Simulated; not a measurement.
# WO: a scan of the volume

This session on WO sets out to follow energy and moments against volume.

Program: an electronic-structure code. Level of theory: DFT PBEsol, scalar-relativistic, plane waves, PAW. These are calculated values, not measurements.

**1. The starting structure**

The structure is hexagonal, space group P6_3/mmc (No. 194). The conventional cell has a = 2.751 Å, b = 2.751 Å, c = 6.395 Å, α = 90.00°, β = 90.00°, γ = 120.00°. W (site symmetry -3m) has 6 O at 2.25 Å as nearest neighbours. O (site symmetry -6m2) is surrounded by 6 W at 2.25 Å.

As a file:

```
W O
1.0
     2.75076    0.00000    0.00000
    -1.37538    2.38223    0.00000
     0.00000    0.00000    6.39503
W O
2 2
Direct
  0.00000 0.00000 0.00000
  0.00000 0.00000 0.50000
  0.33333 0.66667 0.25000
  0.66667 0.33333 0.75000
```

This cell was relaxed beforehand with the same method: volume 10.48 Å³/atom, gap on the mesh none (metal).

The structure is invented: a known structure type filled with these elements, not a reported compound.

**2. V/V0 = 1.06, start: large parallel starting moments**

Contents of input.yaml:

```yaml
crystal:
  lattice:
    - [2.8047072758, 0.0, 0.0]
    - [-1.4023536379, 2.4289477511, 0.0]
    - [0.0, 0.0, 6.5204548172]
  atoms:
    - { symbol: W, position: [0.0, 0.0, 0.0], spin: 2.5 }
    - { symbol: W, position: [0.0, 0.0, 0.5], spin: 2.5 }
    - { symbol: O, position: [0.3333333333, 0.6666666667, 0.25] }
    - { symbol: O, position: [0.6666666667, 0.3333333333, 0.75] }
basis:
  ecutwfc: 420
kpoints:
  mp_grid: { grid: [18, 18, 8] }
hamiltonian:
  xc: pbesol
scf:
  occupations: { method: gaussian, width: 0.1 }
  lower_state_search: "off"
output:
  forces: true
  stress: true
  eigenvalues: true
  populations: true
magnetization:
  spin_polarized: true
```

Command:

```console
$ dft run input.yaml --threads 1 --pin off --max-ram 2560MiB --backend cpu --events-out ev --progress --plain --runs-dir out
```

What it wrote, cut to the lines that bear on the results:

```text
Warning: RAYON_NUM_THREADS=1 ignored (pool sized by the plan → 1); use --threads N
[...]
Pseudopotentials: kind: paw
Pseudopotential: W, paw, valence charge 14, recommended cutoff 420 eV (normal), W.paw
Pseudopotential: O, paw, valence charge 6, recommended cutoff 420 eV (normal), O.paw
Functional definition: PBEsol
[...]
Crystal: 4 atoms, lattice volume = 44.421 Å³
Basis set: ecut = 420 eV, 885 PW (Γ), exchange–correlation on 40×40×90 points (8 copies of the dense FFT grid, shifted against one another)
Bands: 27, of which v1, the nominal top of the filled ones, is band 20 counted from 1 (19 counted from 0)
Symmetry: 24 space group operations
Space group: P63/mmc (ITA 194), of the structure as read, at distance tolerance 3.5e-5 Å
Magnetic group: BNS 194.263 (UNI 1493), of the structure as read, at distance tolerance 3.5e-5 Å
k-points: 185 of 2592
[...]
Starting moments: Σ|m| = 5 μB on 2 of 4 sites
[...]
SCF iter   1: F=—  HF=-21631.541137 eV  |F-HF|=—  |Δ(HF+E_count)|=         —  Δρ=1.07e-1 (↑9.69e-2 ↓1.07e-1)  dr2=4.14e0  dr2_m=3.39e0  M=1.123 μB ∫|m|=1.341 μB  β_m=0.30  ethr=3.10e-3  ⟨swp⟩=5.4  Hψ=43782  notcnv=0
[...]
spin=Collinear: Kerker preconditioning applied to the charge; magnetization (m = ρ↑ − ρ↓) channel mixes plain (no charge-response kernel on spin).
[...]
spin-set hold released at iteration 8 (site moments contracting): the magnetisation degrees of freedom join the quasi-Newton model from the next iteration; the mixer history was flushed
[...]
SCF iter  16: F=-21631.500470 eV  HF=-21631.500470 eV  |F-HF|=7.28e-12  |Δ(HF+E_count)|=  1.09e-10  Δρ=7.04e-8 (↑6.50e-8 ↓7.04e-8)  dr2=2.62e-12  dr2_m=1.45e-12  M=-0.000 μB ∫|m|=0.000 μB  ethr=1.00e-12  ⟨swp⟩=1.0  Hψ=25547  notcnv=0
WARN: the starting moments were not kept: the SCF closed with an absolute magnetisation of 1.4e-6 μB, where they sum to 5 μB in size (2 sites). That is at most 0.1 of that sum. Measured as dr2_m measures the in/out step, that magnetisation stands 2.7e-13 eV from none, at or under the [...]
SCF converged after 16 iterations
Magnetization: -0.0000 μB (20.0000 up, 20.0000 down)
Absolute magnetization: 0.0000 μB (∫|ρ↑−ρ↓|, with the PAW one-centre terms)
Spin contamination: 0.0000 ħ² per cell (⟨S²⟩ above its minimum at these occupations)
Per-site moments (μB) at R_I (Å): [(2.7164286471752683e-8, 0.9477988293703155), (2.7164286358847698e-8, 0.9477988293703155), (-1.5624688328508843e-7, 0.9477988293703155), (-1.5624688329678235e-7, 0.9477988293703155)]
Free energy (F): -21631.500470 eV
[...]
E sigma→0 (E₀):  -21631.493683 eV
Entropy (-TS):   -0.013576 eV (-3.394 meV/atom)
Fermi energy:    20.385726 eV
[...]
--- Forces (eV/Å), atoms counted from 1 ---
  atom   1  W     -0.00000000    -0.00000000    -0.00000000
  atom   2  W      0.00000000    -0.00000000     0.00000000
  atom   3  O      0.00000000    -0.00000000     0.00000000
  atom   4  O      0.00000000     0.00000000     0.00000000
[...]
--- Stress (GPa, compression-positive) ---
      -16.903043       0.000000       0.000000
        0.000000     -16.903043       0.000000
        0.000000       0.000000     -13.298351
  P = ⅓ Tr σ = -15.7015 GPa (-157.015 kbar)
--- Band table (eV; the first three rows and the last of 370) ---
[... band rows left out ...]
[...]
--- Löwdin populations: 4 sites ---
  site symbol       q [e]    m [muB]
     0      W     13.2941     0.0000
     1      W     13.2941     0.0000
     2      O      6.6100    -0.0000
     3      O      6.6100    -0.0000
  spilling = 0.004796 (of n_electrons = 40.000000)
```

Wall time 46 s (1 thread of Arm Neoverse V1, shared host); peak memory 0.52 GiB.

Read-out: -5407.8734 eV/atom at zero smearing, pressure -15.70 GPa and no gap on the mesh. The moments have vanished. The log warns that the starting moments were lost.

**3. V/V0 = 1.12, start: large parallel starting moments**

input.yaml, as its differences from that of step 2:

```diff
@@ -2,5 +2,5 @@
   lattice:
-    - [2.8047072758, 0.0, 0.0]
-    - [-1.4023536379, 2.4289477511, 0.0]
-    - [0.0, 0.0, 6.5204548172]
+    - [2.85665807, 0.0, 0.0]
+    - [-1.428329035, 2.4739384585, 0.0]
+    - [0.0, 0.0, 6.6412313449]
   atoms:
```

Command:

```console
$ dft run input.yaml --threads 1 --pin off --max-ram 2560MiB --backend cpu --events-out ev --progress --plain --runs-dir out
```

What it wrote, cut to the lines that bear on the results:

```text
Warning: RAYON_NUM_THREADS=1 ignored (pool sized by the plan → 1); use --threads N
[...]
[... 4 set-up lines as earlier in the session ...]
[...]
Crystal: 4 atoms, lattice volume = 46.935 Å³
Basis set: ecut = 420 eV, 923 PW (Γ), exchange–correlation on 40×40×90 points (8 copies of the dense FFT grid, shifted against one another)
Bands: 27, of which v1, the nominal top of the filled ones, is band 20 counted from 1 (19 counted from 0)
[... 1 set-up line as earlier in the session ...]
Space group: P63/mmc (ITA 194), of the structure as read, at distance tolerance 3.6e-5 Å
Magnetic group: BNS 194.263 (UNI 1493), of the structure as read, at distance tolerance 3.6e-5 Å
k-points: 185 of 2592
[...]
Starting moments: Σ|m| = 5 μB on 2 of 4 sites
[...]
WARN: the starting moments were not kept: the SCF closed with an absolute magnetisation of 2.2e-6 μB, where they sum to 5 μB in size (2 sites). That is at most 0.1 of that sum. Measured as dr2_m measures the in/out step, that magnetisation stands 5.6e-13 eV from none, at or under the [...]
Per-site moments (μB) at R_I (Å): [(6.372195959912107e-8, 0.9653546371708307), (6.37219596444261e-8, 0.9653546371708307), (-2.1128709384819023e-7, 0.9653546371708307), (-2.1128709386315164e-7, 0.9653546371708307)]
Free energy (F): -21631.159715 eV
[...]
E sigma→0 (E₀):  -21631.152609 eV
Entropy (-TS):   -0.014213 eV (-3.553 meV/atom)
Fermi energy:    18.980468 eV
[...]
--- Forces (eV/Å), atoms counted from 1 ---
  atom   1  W      0.00000000    -0.00000000     0.00000000
  atom   2  W      0.00000000     0.00000000     0.00000000
  atom   3  O      0.00000000     0.00000000     0.00000000
  atom   4  O      0.00000000    -0.00000000     0.00000000
[...]
--- Stress (GPa, compression-positive) ---
      -29.083436       0.000000       0.000000
        0.000000     -29.083436       0.000000
        0.000000       0.000000     -23.201476
  P = ⅓ Tr σ = -27.1228 GPa (-271.228 kbar)
--- Band table (eV; the first three rows and the last of 370) ---
[... band rows left out ...]
[...]
--- Löwdin populations: 4 sites ---
  site symbol       q [e]    m [muB]
     0      W     13.2762     0.0000
     1      W     13.2762     0.0000
     2      O      6.6259    -0.0000
     3      O      6.6259    -0.0000
  spilling = 0.004894 (of n_electrons = 40.000000)
```

Wall time 48 s (1 thread of Arm Neoverse V1, shared host); peak memory 0.54 GiB.

This run gives -5407.7882 eV/atom at zero smearing, pressure -27.12 GPa and no gap on the mesh. The moments have vanished. The log warns that the starting moments were lost.

**4. V/V0 = 1.2, start: large parallel starting moments**

input.yaml, as its differences from that of step 3:

```diff
@@ -2,5 +2,5 @@
   lattice:
-    - [2.85665807, 0.0, 0.0]
-    - [-1.428329035, 2.4739384585, 0.0]
-    - [0.0, 0.0, 6.6412313449]
+    - [2.9231156721, 0.0, 0.0]
+    - [-1.4615578361, 2.5314924303, 0.0]
+    - [0.0, 0.0, 6.7957336688]
   atoms:
```

Command:

```console
$ dft run input.yaml --threads 1 --pin off --max-ram 2560MiB --backend cpu --events-out ev --progress --plain --runs-dir out
```

What it wrote, cut to the lines that bear on the results:

```text
Warning: RAYON_NUM_THREADS=1 ignored (pool sized by the plan → 1); use --threads N
[...]
[... 4 set-up lines as earlier in the session ...]
[...]
Crystal: 4 atoms, lattice volume = 50.287 Å³
Basis set: ecut = 420 eV, 971 PW (Γ), exchange–correlation on 40×40×96 points (8 copies of the dense FFT grid, shifted against one another)
Bands: 27, of which v1, the nominal top of the filled ones, is band 20 counted from 1 (19 counted from 0)
[... 1 set-up line as earlier in the session ...]
Space group: P63/mmc (ITA 194), of the structure as read, at distance tolerance 3.7e-5 Å
Magnetic group: BNS 194.263 (UNI 1493), of the structure as read, at distance tolerance 3.7e-5 Å
k-points: 185 of 2592
[...]
Starting moments: Σ|m| = 5 μB on 2 of 4 sites
[...]
WARN: the starting moments were not kept: the SCF closed with an absolute magnetisation of 6.3e-6 μB, where they sum to 5 μB in size (2 sites). That is at most 0.1 of that sum. Measured as dr2_m measures the in/out step, that magnetisation stands 4.2e-12 eV from none, at or under the [...]
Per-site moments (μB) at R_I (Å): [(8.274845524351097e-7, 0.9878127518058537), (8.274845524357974e-7, 0.9878127518058535), (-5.640661206490821e-7, 0.9878127518058537), (-5.640661206084422e-7, 0.9878127518058535)]
Free energy (F): -21630.474792 eV
[...]
E sigma→0 (E₀):  -21630.466852 eV
Entropy (-TS):   -0.015881 eV (-3.970 meV/atom)
Fermi energy:    17.319007 eV
[...]
--- Forces (eV/Å), atoms counted from 1 ---
  atom   1  W      0.00000000    -0.00000000    -0.00000000
  atom   2  W      0.00000000     0.00000000     0.00000000
  atom   3  O      0.00000000    -0.00000000     0.00000000
  atom   4  O     -0.00000000     0.00000000     0.00000000
[...]
--- Stress (GPa, compression-positive) ---
      -40.107891       0.000000       0.000000
        0.000000     -40.107891       0.000000
        0.000000       0.000000     -32.464676
  P = ⅓ Tr σ = -37.5602 GPa (-375.602 kbar)
--- Band table (eV; the first three rows and the last of 370) ---
[... band rows left out ...]
[...]
--- Löwdin populations: 4 sites ---
  site symbol       q [e]    m [muB]
     0      W     13.2569     0.0000
     1      W     13.2569     0.0000
     2      O      6.6424    -0.0000
     3      O      6.6424    -0.0000
  spilling = 0.005036 (of n_electrons = 40.000000)
```

Run time: 53 s. Hardware: 1 thread of Arm Neoverse V1, shared host; peak memory 0.56 GiB.

This run gives -5407.6167 eV/atom at zero smearing, pressure -37.56 GPa and no gap on the mesh. The moments have vanished. The log warns that the starting moments were lost.

**5. V/V0 = 1.3, start: large parallel starting moments**

input.yaml, as its differences from that of step 4:

```diff
@@ -2,5 +2,5 @@
   lattice:
-    - [2.9231156721, 0.0, 0.0]
-    - [-1.4615578361, 2.5314924303, 0.0]
-    - [0.0, 0.0, 6.7957336688]
+    - [3.0021567919, 0.0, 0.0]
+    - [-1.5010783959, 2.5999440479, 0.0]
+    - [0.0, 0.0, 6.9794904746]
   atoms:
```

Command:

```console
$ dft run input.yaml --threads 1 --pin off --max-ram 2560MiB --backend cpu --events-out ev --progress --plain --runs-dir out
```

What it wrote, cut to the lines that bear on the results:

```text
Warning: RAYON_NUM_THREADS=1 ignored (pool sized by the plan → 1); use --threads N
[...]
[... 4 set-up lines as earlier in the session ...]
[...]
Crystal: 4 atoms, lattice volume = 54.478 Å³
Basis set: ecut = 420 eV, 1043 PW (Γ), exchange–correlation on 48×48×96 points (8 copies of the dense FFT grid, shifted against one another)
Bands: 27, of which v1, the nominal top of the filled ones, is band 20 counted from 1 (19 counted from 0)
[... 1 set-up line as earlier in the session ...]
Space group: P63/mmc (ITA 194), of the structure as read, at distance tolerance 3.8e-5 Å
Magnetic group: BNS 194.263 (UNI 1493), of the structure as read, at distance tolerance 3.8e-5 Å
k-points: 185 of 2592
[...]
Starting moments: Σ|m| = 5 μB on 2 of 4 sites
[...]
WARN: the starting moments were not kept: the SCF closed with an absolute magnetisation of 7.9e-6 μB, where they sum to 5 μB in size (2 sites). That is at most 0.1 of that sum. Measured as dr2_m measures the in/out step, that magnetisation stands 6.5e-12 eV from none, at or under the [...]
Per-site moments (μB) at R_I (Å): [(-5.125701827938298e-7, 1.0145232329418672), (-5.125701827984128e-7, 1.0145232329418672), (-5.019256640563807e-7, 1.0145232329418672), (-5.019256642007837e-7, 1.0145232329418672)]
Free energy (F): -21629.381275 eV
[...]
E sigma→0 (E₀):  -21629.371575 eV
Entropy (-TS):   -0.019401 eV (-4.850 meV/atom)
Fermi energy:    15.506689 eV
[...]
--- Forces (eV/Å), atoms counted from 1 ---
  atom   1  W     -0.00000000     0.00000000     0.00000000
  atom   2  W     -0.00000000     0.00000000    -0.00000000
  atom   3  O      0.00000000    -0.00000000     0.00000000
  atom   4  O     -0.00000000     0.00000000     0.00000000
[...]
--- Stress (GPa, compression-positive) ---
      -47.930576       0.000000       0.000000
        0.000000     -47.930576       0.000000
        0.000000       0.000000     -39.971005
  P = ⅓ Tr σ = -45.2774 GPa (-452.774 kbar)
--- Band table (eV; the first three rows and the last of 370) ---
[... band rows left out ...]
[...]
--- Löwdin populations: 4 sites ---
  site symbol       q [e]    m [muB]
     0      W     13.2387    -0.0000
     1      W     13.2387    -0.0000
     2      O      6.6570    -0.0000
     3      O      6.6570    -0.0000
  spilling = 0.005212 (of n_electrons = 40.000000)
```

Run time: 57 s. Hardware: 1 thread of Arm Neoverse V1, shared host; peak memory 0.58 GiB.

This run gives -5407.3429 eV/atom at zero smearing, pressure -45.28 GPa and no gap on the mesh. The moments have vanished. The log warns that the starting moments were lost.

**6. Summary: the volume**

The cell is scaled evenly at fixed fractional positions; V0 is the volume of the base cell. Start: large parallel starting moments.

```
V/V0  energy above the lowest (meV/atom)  pressure (GPa)
1.06                                0.00           -15.7
1.12                                85.3           -27.1
1.20                                 257           -37.6
1.30                                 531           -45.3
```

**7. Summary of results**

| quantity | value |
| --- | --- |
| lowest point, start “large parallel starting moments” | V/V0 = 1.06 |

**Reading.** For the start “large parallel starting moments” the lowest point lies at V/V0 = 1.06, the smallest volume tried; all points are expanded cells, and the minimum lies below them. From this start no run keeps a moment; that shows where this start leads, and other orders were not tried at these volumes. Spin-orbit coupling is left out for W.
